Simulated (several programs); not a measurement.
**Many methods on one cell: BeSiAs₂ (ordering on zincblende)**

BeSiAs₂, ordered on the zincblende lattice (P-4m2) with 8 atoms a cell, relaxed with r2SCAN in the unnamed code, was computed with several methods. The symmetry is P-4m2 (No. 115, tetragonal); a = 3.816 Å, c = 10.543 Å in the conventional setting, 19.19 Å³ an atom. Be is surrounded by 4 As at 2.22–2.29 Å; As is surrounded by 4 Be at 2.22 Å; As is surrounded by 2 Be at 2.29 Å and 2 Si at 2.35 Å; Si is surrounded by 4 As at 2.35–2.42 Å; As is surrounded by 4 Si at 2.42 Å. The calculation is spin-unpolarised, and the structure need not be a phase that has been made.

```
Be As Si
1.0
     3.81559    0.00000    0.00000
     0.00000    3.81559    0.00000
     0.00000    0.00000   10.54327
Be As Si
2 4 2
Direct
  0.50000 0.00000 0.89273
  0.00000 0.50000 0.10727
  0.50000 0.50000 0.00000
  0.00000 0.00000 0.22812
  0.50000 0.50000 0.50000
  0.00000 0.00000 0.77188
  0.50000 0.00000 0.35908
  0.00000 0.50000 0.64092
```

Gaps and times are for a single point on this cell; volume and bulk modulus come from each method's own relaxation or energy curve at fixed shape, which is too stiff where a cell has free coordinates or axes. Times are rough, from shared hosts (Arm Neoverse V2; NVIDIA H100 80GB HBM3), and each method has its own mesh and cell size. A double dagger marks a value from a curve with shape and coordinates held. PM6 (MOPAC), PM7 (MOPAC), GFN1-xTB (tblite), GFN2-xTB (tblite) treat a cluster of cells at its zone centre, which samples few k points: where these miss a band edge, the gap comes out too large for that reason alone. Gaps from k meshes are read at a limited set of points (mesh, symmetry points, PBE's band edges), so each method's own least gap may be somewhat smaller. xTB and the PM methods were fitted mostly to molecules, and can miss a solid's gap by electronvolts. Minimal bases can be far off for gaps. Times of the plane-wave rungs are withheld (a dash), since they come from other jobs, hosts and meshes; the meshes of hybrids and Hartree-Fock don't converge their gaps to the digits shown. d marks a direct gap, i an indirect one (no mark: not told apart), a dash a value that wasn't computed or didn't pass its checks.

| method | kind | gap (eV) | own volume (Å³/atom) | bulk modulus (GPa) | atoms computed | processor time |
| --- | --- | --- | --- | --- | --- | --- |
| light PBE (260 eV, its own mesh) | light plane-wave | overlap 0.12 | – | – | 8 | 4.8 s |
| GFN1-xTB (tblite) | tight binding | 0.09 | 18.52‡ | 88‡ | cluster | – |
| PBE/SZV (CP2K) | small basis | 0 | – | – | 8 | – |
| GFN2-xTB (tblite) | tight binding | 0.42 | 19.94‡ | 56‡ | cluster | – |
| PBE/DZVP (CP2K) | small basis | overlap 0.10 | – | – | 8 | – |
| PBE+SOC | semilocal | overlap 0.14 | – | – | 8 | – |
| PM6 (MOPAC) | semi-empirical | 2.91 | – | – | cluster | – |
| PBE | semilocal | overlap 0.13 | 19.55 | 72‡ | 8 | – |
| PM7 (MOPAC) | semi-empirical | 3.07 | 17.55‡ | 182‡ | cluster | – |
| r2SCAN | semilocal | overlap 0.06 | 19.19 | 80‡ | 8 | – |
| HSE06 | hybrid | 0.18 i | – | – | 8 | – |

Against HSE06 (0.18 eV) and with closed or daggered gaps left aside, the nearest gap at the points sampled is that of GFN1-xTB (tblite) (-0.09 eV) and the farthest that of PM7 (MOPAC) (+2.89 eV). HSE06 is only a yardstick of convenience, and nearness to it can be luck.

Volumes against r2SCAN's: PBE +1.9 %.

With PBE and r2SCAN the bands overlap or touch, or nearly. Semilocal functionals can close a real gap, so this doesn't show a metal; small gaps of other methods may in turn close between the points read or with spin-orbit coupling, and the solid may be a semimetal.

Only the rows marked +SOC include spin-orbit coupling.
